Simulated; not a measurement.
**C2H4BrNSi: vertical energies of changing the electron count**

What does it cost to change the electron count of C2H4BrNSi? Wanted for C2H4BrNSi: vertical energies of changing the electron count. SMILES: Br[SiH2]C1=CN1.

Computed with an electronic-structure code through its Python package. Level of theory: CAM-B3LYP/def2-SVPD.

**1. The system**

Bond lengths: Br1–Si2 2.167 Å, Si2–C3 1.691 Å, C3–C4 1.354 Å, C3–N5 1.397 Å, C4–N5 1.327 Å, Si2–H6 1.503 Å, Si2–H7 1.477 Å, C4–H8 1.047 Å, N5–H9 0.963 Å. Angles (14 of 15 angles, heavy atoms first): Br1–Si2–C3 107.3°, Si2–C3–C4 156.1°, Si2–C3–N5 146.2°, C4–C3–N5 57.6°, C3–C4–N5 62.8°, C3–N5–C4 59.5°, Br1–Si2–H6 108.5°, Br1–Si2–H7 108.6°, C3–Si2–H6 113.4°, C3–Si2–H7 111.7°, C3–C4–H8 148.6°, N5–C4–H8 146.5°, C3–N5–H9 111.3°, C4–N5–H9 116.6°.

No structure file is read: the coordinates are typed or built in the script.

**2. The script**

File ip.py:

```python
"""Removing and adding an electron on C2H4BrNSi at fixed geometry."""

import dft


def single_point(molecule, charge=0, unpaired=0):
    calc = (
        molecule.calculation()
        .basis(gaussian="def2-SVPD")
        .functional("CAM-B3LYP")
        .accuracy("medium")
        .scf(lower_state_search="off")
    )
    if charge:
        calc = calc.charge(charge)
    if unpaired:
        calc = calc.spin("collinear", total=unpaired)
    return calc.run().report["free_energy_ev"]


def main() -> None:
    geometry_ang = [
        ("Br", (-2.5153, 0.8742, -0.6567)),
        ("Si", (-0.8855, 0.6952, 0.7599)),
        ("C", (0.3726, -0.1216, -0.0204)),
        ("C", (1.2418, -1.1362, -0.2392)),
        ("N", (1.3272, -0.0816, -1.0396)),
        ("H", (-0.5051, 2.0727, 1.2267)),
        ("H", (-1.3681, -0.0472, 1.9421)),
        ("H", (1.5042, -2.1381, -0.0829)),
        ("H", (0.9168, -0.1637, -1.907)),
    ]
    mol = dft.Crystal.molecule()
    for symbol, xyz in geometry_ang:
        mol = mol.atom(symbol, xyz)

    # total-energy differences at one geometry
    parent = single_point(mol, 0, 0)
    cation = single_point(mol, 1, 1)
    print(f"E(N)   = {parent:.5f} eV")
    print(f"E(N-1) = {cation:.5f} eV  (1 unpaired)")
    print(f"vertical ionisation energy {cation - parent:.3f} eV")
    anion = single_point(mol, -1, 1)
    print(f"E(N+1) = {anion:.5f} eV  (1 unpaired)")
    print(f"vertical electron affinity {parent - anion:.3f} eV" + ("" if anion < parent else " (unbound in this basis)"))
    print(f"fundamental gap IP - EA = {cation + anion - 2 * parent:.3f} eV")


if __name__ == "__main__":
    main()
```

**3. What the engine is handed**

The engine receives this input (first run):

```yaml
crystal:
  periodic: [false, false, false]
  atoms:
    - { symbol: Br, position_ang: [-2.5153, 0.8742, -0.6567] }
    - { symbol: Si, position_ang: [-0.8855, 0.6952, 0.7599] }
    - { symbol: C, position_ang: [0.3726, -0.1216, -0.0204] }
    - { symbol: C, position_ang: [1.2418, -1.1362, -0.2392] }
    - { symbol: "N", position_ang: [1.3272, -0.0816, -1.0396] }
    - { symbol: H, position_ang: [-0.5051, 2.0727, 1.2267] }
    - { symbol: H, position_ang: [-1.3681, -0.0472, 1.9421] }
    - { symbol: H, position_ang: [1.5042, -2.1381, -0.0829] }
    - { symbol: H, position_ang: [0.9168, -0.1637, -1.907] }
accuracy: medium
basis:
  gaussian:
    orbitals: def2-SVPD
hamiltonian:
  xc: cam_b3lyp
scf:
  lower_state_search: "off"
```

**4. The run**

On the command line:

```bash
$ python ip.py
```

The program printed:

```text
E(N)   = -81537.85062 eV
E(N-1) = -81530.02284 eV  (1 unpaired)
vertical ionisation energy 7.828 eV
E(N+1) = -81538.02049 eV  (1 unpaired)
vertical electron affinity 0.170 eV
fundamental gap IP - EA = 7.658 eV
```

It took 39 s on 1 thread of Arm Neoverse V1, shared host; peak memory 0.65 GiB.

**5. What changed from run to run**

The engine's inputs for the other runs:

Run 2, against run 1:

```diff
@@ -18,0 +19,4 @@
+magnetization:
+  spin_polarized: true
+  initial_magnetization: 1.0
+total_charge: 1.0
```

Run 3, against run 1:

```diff
@@ -18,0 +19,4 @@
+magnetization:
+  spin_polarized: true
+  initial_magnetization: 1.0
+total_charge: -1.0
```

**6. Run by run**

One row for each of the 3 runs:

```csv
run,system,unpaired or total moment,energy (eV),<S²>,SCF cycles,CPU time (s)
1,C2H4BrNSi,not set,-81537.8506,0.00,21,6.8
2,"C2H4BrNSi, charge +1",1,-81530.0228,0.75,27,16
3,"C2H4BrNSi, charge -1",1,-81538.0205,0.76,26,16
```

Totals carry meaning only in balanced differences at one level of theory.

**7. What came out**

```
                  quantity     value
vertical ionisation energy  7.828 eV
vertical electron affinity  0.170 eV
             runs compared         3
```

What this shows: The ionisation energy is a difference of two total energies at the neutral geometry. The anion lies below the neutral molecule at this geometry. At this unrelaxed geometry removing an electron costs 7.83 eV and adding one releases 0.17 eV. The geometry is a force-field or estimated start, not a minimum of this method, and the basis set is short of its limit. All parts are taken at fixed geometry, without zero-point energy. At an unrelaxed start these energies can be a whole eV from those at the minimum, and a small affinity can change sign.
